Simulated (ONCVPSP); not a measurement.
# Tl, ONCV: a sweep of the rcfact

Aim: generate and test one potential in full, then change the rcfact and see what happens to hardness, ghosts and transferability.

Program: ONCVPSP 4.0.1. Reference atom: PBE, fully relativistic, spherical and spin-unpolarised. All values are calculated.

### Step 1. The atom and the settings

Typed settings, in words:

| Item | Value |
| --- | --- |
| element | thallium (Tl, Z = 81) |
| type | optimised norm-conserving Vanderbilt (ONCV) |
| frozen core | [Xe] 4f14 5d10 |
| valence charge | 3 |
| reference configuration | 6s2 6p1 |
| partial waves | 6s: rc 2.10 bohr, ncon 4, nbas 8, qcut 3.2 1/bohr, 1 projector; 6p: rc 3.00 bohr, ncon 4, nbas 7, qcut 2.4 1/bohr, 2 projectors, debl 3.2 Ha |
| local potential | polynomial inside 1.35 bohr (lpopt 5, dvloc0 -1 Ha) |
| core correction | Teter function, fcfact 3.75, rcfact 1.05 |

The outer shells as boxes (Hund's rule for the drawing; the calculation is spin-unpolarised):

```
[Xe] core
4f [↑↓][↑↓][↑↓][↑↓][↑↓][↑↓][↑↓]
5d [↑↓][↑↓][↑↓][↑↓][↑↓]
6s [↑↓]
6p [↑ ][  ][  ]
```

The nodes and maxima of the atom's own shells, from an earlier all-electron run, set the scale for the radii.

All-electron outer shells of the reference configuration (PBE, scalar-relativistic, ld1.x):

```csv
shell,level (eV),outermost node (bohr),outermost maximum (bohr)
5p,-76.10,0.50,0.91
5d,-15.49,0.53,1.11
6s,-9.55,1.04,2.08
6p,-2.37,1.23,2.91
```

### Step 2. The first potential

Input file Tl.dat:

```
# ATOM AND REFERENCE CONFIGURATION
# atsym  z   nc   nv     iexc    psfile
  Tl 81.00   13    2        4      upf
#
#   n    l    f
    1    0    2.00
    2    0    2.00
    2    1    6.00
    3    0    2.00
    3    1    6.00
    3    2   10.00
    4    0    2.00
    4    1    6.00
    4    2   10.00
    4    3   14.00
    5    0    2.00
    5    1    6.00
    5    2   10.00
    6    0    2.00
    6    1    1.00
#
# PSEUDOPOTENTIAL AND OPTIMIZATION
# lmax
    1
#
#   l,   rc,      ep,       ncon, nbas, qcut
    0    2.10    0.00    4    8    3.20
    1    3.00    0.00    4    7    2.40
#
# LOCAL POTENTIAL
# lloc, lpopt,  rc(5),   dvloc0
    4    5    1.35   -1.00
#
# VANDERBILT-KLEINMAN-BYLANDER PROJECTORs
# l, nproj, debl
    0    1    1.10
    1    2    3.20
#
# MODEL CORE CHARGE
# icmod, fcfact, rcfact
    3    3.75    1.05
#
# LOG DERIVATIVE ANALYSIS
# epsh1, epsh2, depsh
   -2.00    5.00    0.02
#
# OUTPUT GRID
# rlmax, drl
    6.00    0.01
#
# TEST CONFIGURATIONS
# ncnf
    4
# nvcnf
#   n    l    f
    2
    6    0    2.00
    6    1    0.00
#
    2
    6    0    1.00
    6    1    0.00
#
    2
    6    0    2.00
    6    1    0.50
#
    2
    6    0    0.00
    6    1    3.00
#
```

The run is started by

```sh
$ oncvpspr.x < Tl.dat > Tl.out
```

The output, Tl.out (without the consistency checks and plot data):

```text
ONCVPSP  (Optimized Norm-Conservinng Vanderbilt PSeudopotential)
relativistic version 4.0.1

#   n    l    f        energy (Ha)
    1    0    2.00    -3.1417148D+03
    2    0    2.00    -5.5888532D+02
    2    1    6.00    -4.6045451D+02    -5.3637900D+02
    3    0    2.00    -1.3338255D+02
    3    1    6.00    -1.0637627D+02    -1.2325607D+02
    3    2   10.00    -8.6107438D+01    -8.9711239D+01
    4    0    2.00    -2.9767576D+01
    4    1    6.00    -2.1304392D+01    -2.5408064D+01
    4    2   10.00    -1.3436944D+01    -1.4202350D+01
    4    3   14.00    -4.1012779D+00    -4.2702685D+00
    5    0    2.00    -4.7997560D+00
    5    1    6.00    -2.5954840D+00    -3.3383872D+00
    5    2   10.00    -5.3579531D-01    -6.1648038D-01
    6    0    2.00    -3.4989882D-01
    6    1    1.00    -7.7573952D-02    -1.1566164D-01

Reference configufation results
  iterations    25
  all-electron total energy (Ha)   -2.02888594D+04

Begin loop to  construct optimized pseudo wave functions
and semi-local pseudopoentials for all angular momenta

Calculating optimized projector #   1

 for l=   0

    Fraction of norm inside rc  0.373828
    Optimizing pswf for qcut=   3.20 a_B^-1,  ecut=   5.11 Ha
    Residual kinetic energy error=  2.02D-03 Ha

    Energy error per electron        Cutoff
         Ha          eV             Ha
         0.01000     0.27211        3.79
         0.00100     0.02721        6.50
         0.00010     0.00272       31.37
         0.00001     0.00027       38.91

   Wellstate for l =  1  n =  9 kap= -2
     eigenvalue =   3.1224
     asymptotic potential =   3.6224
     half-point radius =  4.9268

Calculating optimized projector #   1

 for l=   1

    Fraction of norm inside rc  0.303766
    Optimizing pswf for qcut=   2.40 a_B^-1,  ecut=   2.88 Ha
    Residual kinetic energy error=  9.16D-04 Ha

    Energy error per electron        Cutoff
         Ha          eV             Ha
         0.01000     0.27211        0.78
         0.00100     0.02721        2.67
         0.00010     0.00272       12.81
         0.00001     0.00027       16.20

Calculating optimized projector #   2

 for l=   1

    Fraction of norm inside rc  0.202938
    Optimizing pswf for qcut=   2.40 a_B^-1,  ecut=   2.88 Ha
    Residual kinetic energy error=  3.35D-01 Ha

    Energy error per electron        Cutoff
         Ha          eV             Ha
         0.01000     0.27211        9.10
         0.00100     0.02721       19.86
         0.00010     0.00272       23.11
         0.00001     0.00027       28.89

   Wellstate for l =  1  n =  9 kap=  1
     eigenvalue =   3.0843

Calculating optimized projector #   1

 for l=   1

    Fraction of norm inside rc  0.453385
    Optimizing pswf for qcut=   2.40 a_B^-1,  ecut=   2.88 Ha
    Residual kinetic energy error=  6.89D-04 Ha

    Energy error per electron        Cutoff
         Ha          eV             Ha
         0.01000     0.27211        1.12
         0.00100     0.02721        1.90
         0.00010     0.00272       13.01
         0.00001     0.00027       16.47

Calculating optimized projector #   2

 for l=   1

    Fraction of norm inside rc  0.217992
    Optimizing pswf for qcut=   2.40 a_B^-1,  ecut=   2.88 Ha
    Residual kinetic energy error=  4.51D-01 Ha

    Energy error per electron        Cutoff
         Ha          eV             Ha
         0.01000     0.27211        8.12
         0.00100     0.02721       19.42
         0.00010     0.00272       23.02
         0.00001     0.00027       28.84

Construct Vanderbilt / Kleinmman-Bylander projectors

B matrix Hermiticity error, ll=  1  kap= -2
   1   2    9.0412D-05

  Orthonormal projector coefficients  7.1412E+00  8.4452E-01

B matrix Hermiticity error, ll=  1  kap=  1
   1   2    1.1236D-04

  Orthonormal projector coefficients  7.1814E+00  8.3264E-01

 Orthonormal scalar projector coefficients, l =  1
  7.1384E+00  8.4213E-01  1.3738E-02  8.6659E-04

 Orthonormal spin-orbit projector coefficients, l =  1
 -5.1149E-01  4.3608E-01  7.3848E-02 -1.7380E-02

Model core correction analysis
  based on d2Exc/dn_idn_j

d2excae - all-electron derivatives

   -2.217005D-02   -1.553814D-02
   -1.553652D-02   -2.129357D-02

d2excps - pseudofunction derivatives with no core correction

   -4.327423D-02   -2.417220D-02
   -2.417007D-02   -2.914502D-02

rms 2nd derivative error    1.280739E-02

rmatch, rhocmatch    2.4207    0.2092

Teter function model core charge with specified parameters

d2excps - pseudofunction derivatives with core correction

   -3.604278D-02   -2.229718D-02
   -2.229471D-02   -2.852901D-02

rms 2nd derivative error    9.167365E-03

Pseudoatom total energy   -2.061231

Diagnostic tests using Vanderbilt-Kleinman-Bylander pseudopotentials
  relativistic with J = L +/- 1/2 projectors

   l  kap   rcore       rmatch      e in        delta e    norm test   slope test

   0  -1   2.1095213   2.1735710  -0.3498988  -0.0000016   0.9999997   1.0000250

   1  -2   3.0023739   3.0935325  -0.0775740  -0.0000003   0.9999933   1.0000448
   1   1   3.0023739   3.0935325  -0.1156616   0.0000002   1.0000029   1.0000008
   1  -2   3.0023739   3.0935325   3.1224261   0.0000218   1.0001276   1.0001276
   1   1   3.0023739   3.0935325   3.0501318   0.0000113   1.0001099   1.0001099

Diagnostic tests using Vanderbilt-Kleinman-Bylander pseudopotentials
  relativistic with scalar and spin-orbit non-local projectors

   l  kap   rcore       rmatch      e in        delta e    norm test   slope test

   0  -1   2.1095213   2.1735710  -0.3498988  -0.0000016   0.9999997   1.0000250

   1  -2   3.0023739   3.0935325  -0.0775740  -0.0000915   0.9996614   0.9684622
   1   1   3.0023739   3.0935325  -0.1156616  -0.0001283   0.9998418   0.9972537
   1  -2   3.0023739   3.0935325   3.1224261  -0.0001103   1.0001926   1.0001926
   1   1   3.0023739   3.0935325   3.0501318  -0.0001676   1.0001646   1.0001646

Ghost test for J = L + 1/2

 Testing for bound ghosts
   n   l    E NL Schr. Eq   E Basis Diag.   E Cutoff

       0                       -7.113749     41.95  WARNING - GHOST(-)
   1   0       -0.349900       -0.347423     41.95

   2   1       -0.077574       -0.073054     24.55

 Testing for highly-localized positive-energy ghosts
       l    <radius>/rc     E Basis Diag.   E Cutoff

       1        0.319790        0.371525     24.55  WARNING - GHOST(+)

Ghost test for J = L - 1/2

 Testing for bound ghosts
   n   l    E NL Schr. Eq   E Basis Diag.   E Cutoff

       0                       -7.113749     41.95  WARNING - GHOST(-)
   1   0       -0.349900       -0.347423     41.95

   2   1       -0.115661       -0.113934     24.55

 Testing for highly-localized positive-energy ghosts
       l    <radius>/rc     E Basis Diag.   E Cutoff

       1        0.849366        0.936723     24.55  WARNING - GHOST(+)

Test configuration 0

   n   l kap    f        eae           eps        diff
   1   0  -1  2.0000-3141.71484576
   2   0  -1  2.0000 -558.88532118
   2   1  -2  4.0000 -460.45451334
   2   1   1  2.0000 -536.37900036
   3   0  -1  2.0000 -133.38254698
   3   1  -2  4.0000 -106.37627269
   3   1   1  2.0000 -123.25606798
   3   2  -3  6.0000  -86.10743793
   3   2   2  4.0000  -89.71123906
   4   0  -1  2.0000  -29.76757613
   4   1  -2  4.0000  -21.30439189
   4   1   1  2.0000  -25.40806384
   4   2  -3  6.0000  -13.43694397
   4   2   2  4.0000  -14.20234999
   4   3  -4  8.0000   -4.10127791
   4   3   3  6.0000   -4.27026849
   5   0  -1  2.0000   -4.79975597
   5   1  -2  4.0000   -2.59548399
   5   1   1  2.0000   -3.33838724
   5   2  -3  6.0000   -0.53579531
   5   2   2  4.0000   -0.61648038
   6   0  -1  2.0000   -0.34989882   -0.34990044   -1.62E-06
   6   1  -2  0.6667   -0.07757395   -0.07757427   -3.15E-07
   6   1   1  0.3333   -0.11566164   -0.11566147    1.72E-07

    Total energies and differences
      AE_ref= -2.02888594E+04  AE_tst= -2.02888594E+04  dif=  0.00E+00
      PS_ref= -2.06123092E+00  PS_tst= -2.06123092E+00  dif= -3.11E-15
      PSP excitation error=  3.11E-15

Test configuration 1

   n   l kap    f        eae           eps        diff
   1   0  -1  2.0000-3141.98509091
   2   0  -1  2.0000 -559.15448336
   2   1  -2  4.0000 -460.72372554
   2   1   1  2.0000 -536.64833563
   3   0  -1  2.0000 -133.65158312
   3   1  -2  4.0000 -106.64531641
   3   1   1  2.0000 -123.52512025
   3   2  -3  6.0000  -86.37641999
   3   2   2  4.0000  -89.98022146
   4   0  -1  2.0000  -30.03661755
   4   1  -2  4.0000  -21.57343191
   4   1   1  2.0000  -25.67710674
   4   2  -3  6.0000  -13.70595873
   4   2   2  4.0000  -14.47136768
   4   3  -4  8.0000   -4.37028243
   4   3   3  6.0000   -4.53927311
   5   0  -1  2.0000   -5.06890389
   5   1  -2  4.0000   -2.86514767
   5   1   1  2.0000   -3.60775134
   5   2  -3  6.0000   -0.80425015
   5   2   2  4.0000   -0.88536368
   6   0  -1  2.0000   -0.59942235   -0.60000692   -5.85E-04
   6   1  -2  0.0000   -0.28775339   -0.28775339    0.00E+00
   6   1   1  0.0000   -0.34097113   -0.34097113    0.00E+00

    Total energies and differences
      AE_ref= -2.02888594E+04  AE_tst= -2.02886656E+04  dif=  1.94E-01
      PS_ref= -2.06123092E+00  PS_tst= -1.86881896E+00  dif=  1.92E-01
      PSP excitation error=  1.36E-03

Test configuration 2

psatom_r: WARNING lschvkbb convergence error n,l,kap,iter=   2   1  -2

ea(ii),et,emin,emax -3.045119E-01 -3.181059E-01 -3.181059E-01 -3.181059E-01
run_config_r: WARNING for fully non-local PS atom,
 WARNING no output for configuration 3

Test configuration 3

   n   l kap    f        eae           eps        diff
   1   0  -1  2.0000-3141.84123270
   2   0  -1  2.0000 -559.01130652
   2   1  -2  4.0000 -460.58051810
   2   1   1  2.0000 -536.50505106
   3   0  -1  2.0000 -133.50849214
   3   1  -2  4.0000 -106.50222111
   3   1   1  2.0000 -123.38201876
   3   2  -3  6.0000  -86.23336182
   3   2   2  4.0000  -89.83716279
   4   0  -1  2.0000  -29.89353186
   4   1  -2  4.0000  -21.43034913
   4   1   1  2.0000  -25.53402034
   4   2  -3  6.0000  -13.56289298
   4   2   2  4.0000  -14.32829945
   4   3  -4  8.0000   -4.22722601
   4   3   3  6.0000   -4.39621617
   5   0  -1  2.0000   -4.92579798
   5   1  -2  4.0000   -2.72176327
   5   1   1  2.0000   -3.46452681
   5   2  -3  6.0000   -0.66170890
   5   2   2  4.0000   -0.74255507
   6   0  -1  2.0000   -0.46793278   -0.46822304   -2.90E-04
   6   1  -2  0.3333   -0.17656047   -0.17515132    1.41E-03
   6   1   1  0.1667   -0.22205244   -0.22104387    1.01E-03

    Total energies and differences
      AE_ref= -2.02888594E+04  AE_tst= -2.02887895E+04  dif=  6.99E-02
      PS_ref= -2.06123092E+00  PS_tst= -1.99165466E+00  dif=  6.96E-02
      PSP excitation error=  2.90E-04

Test configuration 4

   n   l kap    f        eae           eps        diff
   1   0  -1  2.0000-3141.85073311
   2   0  -1  2.0000 -559.01757098
   2   1  -2  4.0000 -460.58660799
   2   1   1  2.0000 -536.51129629
   3   0  -1  2.0000 -133.51565211
   3   1  -2  4.0000 -106.50937489
   3   1   1  2.0000 -123.38911751
   3   2  -3  6.0000  -86.24028816
   3   2   2  4.0000  -89.84404867
   4   0  -1  2.0000  -29.90119675
   4   1  -2  4.0000  -21.43792761
   4   1   1  2.0000  -25.54164634
   4   2  -3  6.0000  -13.57033822
   4   2   2  4.0000  -14.33576502
   4   3  -4  8.0000   -4.23468287
   4   3   3  6.0000   -4.40367547
   5   0  -1  2.0000   -4.93380354
   5   1  -2  4.0000   -2.72946807
   5   1   1  2.0000   -3.47252780
   5   2  -3  6.0000   -0.66038702
   5   2   2  4.0000   -0.74277818
   6   0  -1  0.0000   -0.43377511   -0.43377511    0.00E+00
   6   1  -2  2.0000   -0.12907930   -0.13222361   -3.14E-03
   6   1   1  1.0000   -0.17820533   -0.18148006   -3.27E-03

    Total energies and differences
      AE_ref= -2.02888594E+04  AE_tst= -2.02883098E+04  dif=  5.50E-01
      PS_ref= -2.06123092E+00  PS_tst= -1.51424439E+00  dif=  5.47E-01
      PSP excitation error=  2.59E-03
```

It took 5.6 s on 1 thread, shared host.

Densities times 4π (e/bohr³); a dash where the program caps the true core:

```
r (bohr)  pseudo valence  true core  model core
   0.150        0.001549          –      0.7758
   0.450         0.01378          –      0.7103
   0.750         0.06741          –      0.5943
   1.050          0.1643          –      0.4531
   1.350           0.267          –      0.3131
   1.650          0.3339          –      0.1946
   1.950          0.3164     0.8858      0.1075
   2.250          0.2488     0.3491     0.05182
   2.550          0.1783      0.143     0.02121
   2.850          0.1213    0.06028    0.007013
   3.150         0.08068    0.02598    0.001695
   3.450         0.05333    0.01141   0.0002289
   3.750         0.03535   0.005088   2.695e-06
```

### Step 3. The configuration tests of the same run

1 test gave no usable energy difference (6s1 6p0).

Excitation and ionisation energies from 6s2 6p1, with the error of the potential.

```csv
valence configuration,charge,ΔE all-electron (eV),error AE − PS (meV)
6s2 6p0,+1,5.273,+37
6s2 6p0.5,+0.5,1.901,+7.9
6s0 6p3,0,14.955,+70
```

### Step 4. Scattering by logarithmic derivatives

Taken from the files of the generation run. The phase is arctan(r·R′/R) of the radial function R, unwrapped, with energies in Ha. A pole is an energy at which the radial function vanishes at the test radius. The pseudo phase is shifted by a multiple of π to meet the all-electron one at the reference energy. Levels narrower than the energy grid can be missing from the poles. n/a: a narrow level or a reset projector energy made the automatic matching unsafe. The last column is the largest difference on the grid between −0.5 and +0.5 Ha.

| channel | radius (bohr) | reference (Ha) | poles AE | poles PS | window around the reference with phases within 0.05 rad (Ha) | largest difference near zero (rad) |
| --- | --- | --- | --- | --- | --- | --- |
| s | 2.13 | -0.35 | 1.54 | 1.15, 3.52 | below 1.1 | 0.012 |
| p3/2 | 3.04 | -0.08 | 0.72, 3.98 | 0.74, 3.95 | n/a | n/a |
| p1/2 | 3.04 | -0.12 | 0.49, 3.58 | 0.47, 1.02, 3.58 | below 0.8 | 0.004 |

Phases (rad) along the scan:

```
E (Ha)  p3/2 AE  p3/2 PS  p1/2 AE  p1/2 PS
 -1.98    1.357    1.356    1.355    1.355
 -1.62    1.324    1.322    1.321    1.320
 -1.26    1.271    1.269    1.265    1.264
 -0.90    1.170    1.167    1.152    1.150
 -0.54    0.895    0.890    0.799    0.796
 -0.18   -0.344   -0.345   -0.749   -0.749
  0.18   -1.282   -1.287   -1.406   -1.408
  0.54   -1.508   -4.637   -1.590   -1.599
  0.90   -1.626   -4.762   -1.720   -1.847
  1.26   -1.741   -4.878   -1.927   -5.000
  1.62   -1.964   -5.104   -2.831   -5.825
  1.98   -3.087   -6.249   -4.235   -7.363
  2.34   -4.297   -7.443   -4.503   -7.644
  2.70   -4.520   -7.662   -4.601   -7.743
  3.06   -4.607   -7.749   -4.657   -7.798
  3.42   -4.658   -7.800   -4.697   -7.838
  3.78   -4.695   -7.838   -4.731   -7.874
  4.14   -4.727   -7.873   -4.767   -7.912
  4.50   -4.759   -7.914   -4.813   -7.968
  4.86   -4.799   -7.986   -4.887   -8.090
```

### Step 5. Plane-wave cutoff and ghosts

Read off the output, the cutoffs (Ha) at which the residual kinetic energy of the hardest occupied pseudo-wave falls to 1 and 0.1 mHa per electron: 6.5 Ha and 31 Ha.

The program's own ghost test: GHOST(-) flagged for s at -193.6 eV; GHOST(+) flagged for p3/2 at 10.1 eV, p1/2 at 25.5 eV.

Cutoff (Ha) at which the first wave of each channel reaches a given error (Ha per electron):

```
  error     s     p
1.0e-02   3.8   0.8
3.2e-03   4.8   1.1
1.0e-03   6.5   2.7
3.2e-04  16.8   6.5
1.0e-04  31.4  12.8
3.2e-05  36.1  14.9
1.0e-05  38.9  16.2
```

[end of part 1 of 3]
